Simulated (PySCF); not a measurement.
**One shape, several levels: C2H6AuNSi (SMILES CC#[N]->[Au][SiH3])**

We compute a comparison of 5 runs (HF/def2-SVP, M06-2X/def2-SVP, PBE0/def2-SVP, M06-2X/def2-SVPD, PBE/def2-SVPD) of C2H6AuNSi. 

The calculation is run with PySCF 2.14.0.

1 further run of the same task is left out (for a known fault of the program).

## (1) Starting point

The species is C2H6AuNSi (11 atoms), meant as a singlet with charge 0. SMILES: `CC#[N]->[Au][SiH3]`. The shape comes from GFN2-xTB, which is rough for such elements, and wasn't checked as a minimum.

Bond lengths: Au1–N2 2.296 Å, N2–C3 1.147 Å, C3–C4 1.431 Å, Au1–Si8 2.315 Å, C4–H5 1.090 Å, C4–H6 1.090 Å, C4–H7 1.090 Å, Si8–H9 1.471 Å, Si8–H10 1.472 Å, Si8–H11 1.472 Å. Some angles: Au1–N2–C3 135.2°, N2–Au1–Si8 174.1°, N2–C3–C4 179.2°, C3–C4–H5 109.4°, C3–C4–H6 109.7°, C3–C4–H7 109.6°, Au1–Si8–H9 114.6°, Au1–Si8–H10 114.0°, Au1–Si8–H11 114.2°, H5–C4–H6 109.3°.

## (2) Energy and forces at HF/def2-SVP (core potential) (run 1)

Input file calc.py:

```python
from pyscf import gto

mol = gto.M(
    atom='''
Au       0.642390       0.009430      -1.239860
N        1.178300      -0.022760       0.992460
C        0.582810      -0.033390       1.973280
C       -0.176430      -0.044400       3.186320
H       -0.131780       0.940470       3.650390
H        0.235900      -0.784730       3.871660
H       -1.214800      -0.293650       2.965590
Si      -0.124430       0.049280      -3.423770
H        0.888760       0.422720      -4.422060
H       -1.228230       0.995970      -3.652740
H       -0.652500      -1.238940      -3.901260
''',
    basis='def2-svp',
    charge=0,
    max_memory=1860,
    verbose=3,
    ecp={'Au': 'def2-svp'},
)

mf = mol.RHF()
mf.conv_tol = 1e-10
mf.kernel()
if not mf.converged:
    mf = mf.newton().run(mf.mo_coeff, mf.mo_occ)

energy = mf.e_tot
print('Final energy', energy)
grad = mf.nuc_grad_method().kernel()
mf.analyze()
```

On the command line:

```
$ OMP_NUM_THREADS=1 python calc.py
```

The log of the run:

```text
converged SCF energy = -557.220787534155
[... 10 lines left out ...]
MO #1   energy= -68.6998621718392  occ= 2
[... 10 lines left out ...]
MO #12  energy= -2.72586235444007  occ= 2
[... 10 lines left out ...]
MO #23  energy= -0.467845089655273 occ= 2
[... 10 lines left out ...]
MO #34  energy= 0.154724969855269  occ= 0
[... 10 lines left out ...]
MO #45  energy= 0.466863372001587  occ= 0
[... 10 lines left out ...]
MO #56  energy= 0.711090974137032  occ= 0
[... 10 lines left out ...]
MO #67  energy= 0.957835950945579  occ= 0
[... 10 lines left out ...]
MO #78  energy= 1.38097609994246   occ= 0
[... 10 lines left out ...]
MO #89  energy= 1.84909159376641   occ= 0
[... 10 lines left out ...]
MO #100 energy= 2.07052444061099   occ= 0
[... 10 lines left out ...]
MO #111 energy= 2.66944305402152   occ= 0
[... 10 lines left out ...]
MO #122 energy= 202.841036290088   occ= 0
[... 12 lines left out ...]
Dipole moment(X, Y, Z, Debye): -0.71418, -0.13203,  9.50660
```

Wall time 38 s (1 thread of Intel Xeon at 2.50GHz (Skylake/Cascade Lake), shared host); peak memory 0.33 GiB.

## (3) Energy and forces at M06-2X/def2-SVP (core potential) (run 2)

Input file calc.py:

```python
from pyscf import gto, dft

mol = gto.Mole()
mol.atom = '''
Au     1.213941     0.017820    -2.342996
N      2.226664    -0.043010     1.875478
C      1.101351    -0.063098     3.728959
C     -0.333404    -0.083904     6.021272
H     -0.249028     1.777231     6.898237
H      0.445786    -1.482925     7.316377
H     -2.295639    -0.554918     5.604153
Si    -0.235139     0.093126    -6.469988
H      1.679513     0.798825    -8.356482
H     -2.321018     1.882111    -6.902678
H     -1.233046    -2.341257    -7.372313
'''
mol.ecp = {'Au': 'def2-svp'}
mol.basis = 'def2-svp'
mol.max_memory = 1860
mol.charge = 0
mol.verbose = 4
mol.unit = 'bohr'
mol.build()

ks = dft.RKS(mol)
ks.xc = 'm06-2x'
ks.conv_tol = 1e-10
ks.grids.level = 5
ks.kernel()
if not ks.converged:
    ks = ks.newton().run(ks.mo_coeff, ks.mo_occ)

e_tot = ks.e_tot
print(f'total energy: {e_tot:.8f} hartree')
grad = ks.nuc_grad_method().kernel()
ks.analyze()
```

On the command line:

```
$ OMP_NUM_THREADS=1 python calc.py
```

The log of the run:

```text
PySCF version 2.14.0

[... 111 lines left out ...]
MO #1   energy= -66.9681781282181  occ= 2
[... 10 lines left out ...]
MO #12  energy= -2.44160486786823  occ= 2
[... 10 lines left out ...]
MO #23  energy= -0.39090195449367  occ= 2
[... 10 lines left out ...]
MO #34  energy= 0.0556498935466622 occ= 0
[... 10 lines left out ...]
MO #45  energy= 0.350506557889025  occ= 0
[... 10 lines left out ...]
MO #56  energy= 0.561397734196612  occ= 0
[... 10 lines left out ...]
MO #67  energy= 0.790436232769466  occ= 0
[... 10 lines left out ...]
MO #78  energy= 1.16143424691117   occ= 0
[... 10 lines left out ...]
MO #89  energy= 1.62577338198204   occ= 0
[... 10 lines left out ...]
MO #100 energy= 1.8218276865041    occ= 0
[... 10 lines left out ...]
MO #111 energy= 2.37861202471795   occ= 0
[... 10 lines left out ...]
MO #122 energy= 202.343531931833   occ= 0
[... 97 lines left out ...]
pop of  7 Si 2pz          1.99993
pop of  7 Si 3px          0.91434
pop of  7 Si 3py          0.89404
pop of  7 Si 3pz          1.02043
pop of  7 Si 4px          0.03556
pop of  7 Si 4py          0.01875
pop of  7 Si 4pz          0.01433
pop of  7 Si 3dxy         0.01056
pop of  7 Si 3dyz         0.03243
pop of  7 Si 3dz^2        0.05592
pop of  7 Si 3dxz         0.05150
pop of  7 Si 3dx2-y2      0.02185
pop of  8 H 1s            1.10417
pop of  8 H 2s            0.01020
pop of  8 H 2px           0.00193
pop of  8 H 2py           0.00120
pop of  8 H 2pz           0.00338
pop of  9 H 1s            1.10723
pop of  9 H 2s            0.00728
pop of  9 H 2px           0.00295
pop of  9 H 2py           0.00256
pop of  9 H 2pz           0.00099
pop of  10 H 1s           1.10593
pop of  10 H 2s           0.00708
pop of  10 H 2px          0.00183
pop of  10 H 2py          0.00342
pop of  10 H 2pz          0.00135
 ** Mulliken atomic charges  **
charge of    0Au =      0.82644
charge of    1N =     -0.48962
charge of    2C =      0.14674
charge of    3C =     -0.31695
charge of    4H =      0.15433
charge of    5H =      0.15397
charge of    6H =      0.15640
charge of    7Si =     -0.26982
charge of    8H =     -0.12089
charge of    9H =     -0.12101
charge of   10H =     -0.11960
Dipole moment(X, Y, Z, Debye): -0.87168, -0.11302,  8.42495
```

Run time: 2.6 min. Hardware: 1 thread of Intel Xeon at 2.50GHz (Skylake/Cascade Lake), shared host; peak memory 1.3 GiB.

Run 3 isn't shown in full; the table further down has it.

## (4) Energy and gradient at M06-2X/def2-SVPD (core potential) (run 4)

Input file run.py:

```python
from pyscf import gto, dft

molecule = gto.Mole()
molecule.atom = '''
Au     1.213941     0.017820    -2.342996
N      2.226664    -0.043010     1.875478
C      1.101351    -0.063098     3.728959
C     -0.333404    -0.083904     6.021272
H     -0.249028     1.777231     6.898237
H      0.445786    -1.482925     7.316377
H     -2.295639    -0.554918     5.604153
Si    -0.235139     0.093126    -6.469988
H      1.679513     0.798825    -8.356482
H     -2.321018     1.882111    -6.902678
H     -1.233046    -2.341257    -7.372313
'''
molecule.unit = 'bohr'
molecule.max_memory = 1860
molecule.ecp = {'Au': 'def2-svp'}
molecule.charge = 0
molecule.basis = 'def2-svpd'
molecule.verbose = 4
molecule.spin = 0
molecule.build()

mf = dft.RKS(molecule, xc='m06-2x')
mf.grids.level = 5
mf.conv_tol = 1e-10
mf.kernel()
if not mf.converged:
    mf = mf.newton().run(mf.mo_coeff, mf.mo_occ)

e_tot = mf.e_tot
print('E = %.10f Eh' % e_tot)
grad = mf.nuc_grad_method().kernel()
mf.analyze()
```

On the command line:

```
$ OMP_NUM_THREADS=1 python run.py
```

The log of the run:

```text
PySCF version 2.14.0

[... 112 lines left out ...]
MO #2   energy= -14.820425139042   occ= 2
[... 14 lines left out ...]
MO #17  energy= -0.57383731913256  occ= 2
[... 14 lines left out ...]
MO #32  energy= 0.0146365375788193 occ= 0
[... 14 lines left out ...]
MO #47  energy= 0.168321736222626  occ= 0
[... 14 lines left out ...]
MO #62  energy= 0.319058176529903  occ= 0
[... 14 lines left out ...]
MO #77  energy= 0.437483773535075  occ= 0
[... 14 lines left out ...]
MO #92  energy= 0.685191519060508  occ= 0
[... 14 lines left out ...]
MO #107 energy= 0.968926735304934  occ= 0
[... 14 lines left out ...]
MO #122 energy= 1.51770947264997   occ= 0
[... 14 lines left out ...]
MO #137 energy= 1.80052811769293   occ= 0
[... 14 lines left out ...]
MO #152 energy= 2.30269048828985   occ= 0
[... 14 lines left out ...]
MO #167 energy= 202.513069204962   occ= 0
[... 142 lines left out ...]
pop of  7 Si 4dz^2        0.01477
pop of  7 Si 4dxz         0.01652
pop of  7 Si 4dx2-y2      0.05729
pop of  8 H 1s            1.11044
pop of  8 H 2s            0.01075
pop of  8 H 2px           0.00327
pop of  8 H 2py           0.00383
pop of  8 H 2pz           0.00553
pop of  8 H 3px           0.00209
pop of  8 H 3py           0.00217
pop of  8 H 3pz           0.00616
pop of  9 H 1s            1.11361
pop of  9 H 2s            0.00846
pop of  9 H 2px           0.00456
pop of  9 H 2py           0.00558
pop of  9 H 2pz           0.00418
pop of  9 H 3px           0.00385
pop of  9 H 3py           0.00308
pop of  9 H 3pz           0.00465
pop of  10 H 1s           1.11226
pop of  10 H 2s           0.00596
pop of  10 H 2px          0.00457
pop of  10 H 2py          0.00420
pop of  10 H 2pz          0.00465
pop of  10 H 3px          0.00316
pop of  10 H 3py          0.00264
pop of  10 H 3pz          0.00639
 ** Mulliken atomic charges  **
charge of    0Au =      1.51963
charge of    1N =     -0.78402
charge of    2C =      0.09004
charge of    3C =     -0.32713
charge of    4H =      0.15551
charge of    5H =      0.15497
charge of    6H =      0.15681
charge of    7Si =     -0.52975
charge of    8H =     -0.14425
charge of    9H =     -0.14797
charge of   10H =     -0.14384
Dipole moment(X, Y, Z, Debye): -0.87909, -0.11456,  8.48156
```

Run time: 4.6 min. Hardware: 1 thread of Intel Xeon at 2.50GHz (Skylake/Cascade Lake), shared host; peak memory 2.1 GiB.

## (5) Energy and gradient at PBE/def2-SVPD (core potential) (run 5)

Input file run.py:

```python
import pyscf.grad
from pyscf import gto, dft

mol = gto.M(
    atom=[
    ('Au', (0.642390, 0.009430, -1.239860)),
    ('N', (1.178300, -0.022760, 0.992460)),
    ('C', (0.582810, -0.033390, 1.973280)),
    ('C', (-0.176430, -0.044400, 3.186320)),
    ('H', (-0.131780, 0.940470, 3.650390)),
    ('H', (0.235900, -0.784730, 3.871660)),
    ('H', (-1.214800, -0.293650, 2.965590)),
    ('Si', (-0.124430, 0.049280, -3.423770)),
    ('H', (0.888760, 0.422720, -4.422060)),
    ('H', (-1.228230, 0.995970, -3.652740)),
    ('H', (-0.652500, -1.238940, -3.901260)),
],
    verbose=4,
    ecp={'Au': 'def2-svp'},
    basis='def2-svpd',
    max_memory=1860,
)

ks = dft.RKS(mol)
ks.xc = 'pbe'
ks.grids.level = 5
ks.conv_tol = 1e-10
ks.kernel()
if not ks.converged:
    ks = ks.newton().run(ks.mo_coeff, ks.mo_occ)

etot = ks.e_tot
print('E(%s) = %.9f' % ('PBE', etot))
grad = ks.Gradients().kernel()
ks.analyze()
```

On the command line:

```
$ OMP_NUM_THREADS=1 python run.py
```

The log of the run:

```text
PySCF version 2.14.0

[... 114 lines left out ...]
MO #2   energy= -14.0496954749143  occ= 2
[... 14 lines left out ...]
MO #17  energy= -0.456452561660422 occ= 2
[... 14 lines left out ...]
MO #32  energy= -0.0315030048554391 occ= 0
[... 14 lines left out ...]
MO #47  energy= 0.11738378198001   occ= 0
[... 14 lines left out ...]
MO #62  energy= 0.275248009917718  occ= 0
[... 14 lines left out ...]
MO #77  energy= 0.398482757176946  occ= 0
[... 14 lines left out ...]
MO #92  energy= 0.611424584033826  occ= 0
[... 14 lines left out ...]
MO #107 energy= 0.881294714731224  occ= 0
[... 14 lines left out ...]
MO #122 energy= 1.41037574271482   occ= 0
[... 14 lines left out ...]
MO #137 energy= 1.68913199251319   occ= 0
[... 14 lines left out ...]
MO #152 energy= 2.24000300705712   occ= 0
[... 14 lines left out ...]
MO #167 energy= 202.723950810901   occ= 0
[... 142 lines left out ...]
pop of  7 Si 4dz^2        0.01465
pop of  7 Si 4dxz         0.01702
pop of  7 Si 4dx2-y2      0.06150
pop of  8 H 1s            1.08802
pop of  8 H 2s            0.01179
pop of  8 H 2px           0.00290
pop of  8 H 2py           0.00377
pop of  8 H 2pz           0.00501
pop of  8 H 3px           0.00202
pop of  8 H 3py           0.00217
pop of  8 H 3pz           0.00661
pop of  9 H 1s            1.09128
pop of  9 H 2s            0.00939
pop of  9 H 2px           0.00418
pop of  9 H 2py           0.00532
pop of  9 H 2pz           0.00394
pop of  9 H 3px           0.00390
pop of  9 H 3py           0.00303
pop of  9 H 3pz           0.00497
pop of  10 H 1s           1.08981
pop of  10 H 2s           0.00679
pop of  10 H 2px          0.00446
pop of  10 H 2py          0.00374
pop of  10 H 2pz          0.00450
pop of  10 H 3px          0.00323
pop of  10 H 3py          0.00258
pop of  10 H 3pz          0.00682
 ** Mulliken atomic charges  **
charge of    0Au =      1.56028
charge of    1N =     -0.80105
charge of    2C =      0.07818
charge of    3C =     -0.34149
charge of    4H =      0.16068
charge of    5H =      0.16004
charge of    6H =      0.16174
charge of    7Si =     -0.60815
charge of    8H =     -0.12228
charge of    9H =     -0.12601
charge of   10H =     -0.12194
Dipole moment(X, Y, Z, Debye): -0.99258, -0.10411,  7.87786
```

It took 3.3 min on 1 thread of Intel Xeon at 2.50GHz (Skylake/Cascade Lake), shared host; peak memory 2.1 GiB.

## (6) Overview of the runs

| run | level | integration grid | energy (Eh) | dipole moment (D) | HOMO energy (eV) | LUMO energy (eV) | wall time |
| --- | --- | --- | --- | --- | --- | --- | --- |
| 1 | HF/def2-SVP (core potential) | – | -557.220788 | 9.53 | -8.46 | 2.51 | 38 s |
| 2 | M06-2X/def2-SVP (core potential) | 5 | -559.423057 | 8.47 | -7.52 | 0.26 | 2.6 min |
| 3 | PBE0/def2-SVP (core potential) | 5 | -559.331331 | 8.34 | -6.67 | -0.77 | 1.9 min |
| 4 | M06-2X/def2-SVPD (core potential) | 5 | -559.430527 | 8.53 | -7.52 | -0.05 | 4.6 min |
| 5 | PBE/def2-SVPD (core potential) | 5 | -559.348016 | 7.94 | -5.78 | -1.86 | 3.3 min |

## (7) What came out

| quantity | value |
| --- | --- |
| run 5: total energy | -559.34802 Eh |
| run 5: dipole moment | 7.94 D |
| run 5: HOMO energy | -5.78 eV |
| run 5: LUMO energy | -1.86 eV |
| run 5: HOMO–LUMO gap | 3.91 eV |
| run 5: largest force on an atom | 2.923 eV/Å |

In words: The dipole moment (its size) runs from 7.94 D (PBE/def2-SVPD) to 9.53 D (HF/def2-SVP). The two ends differ in method and basis. The HOMO–LUMO gap runs from 3.91 eV (PBE/def2-SVPD) to 10.97 eV (HF/def2-SVP). Totals of different functionals can't be ranked against each other. All runs together took 13 min, the longest 4.6 min.
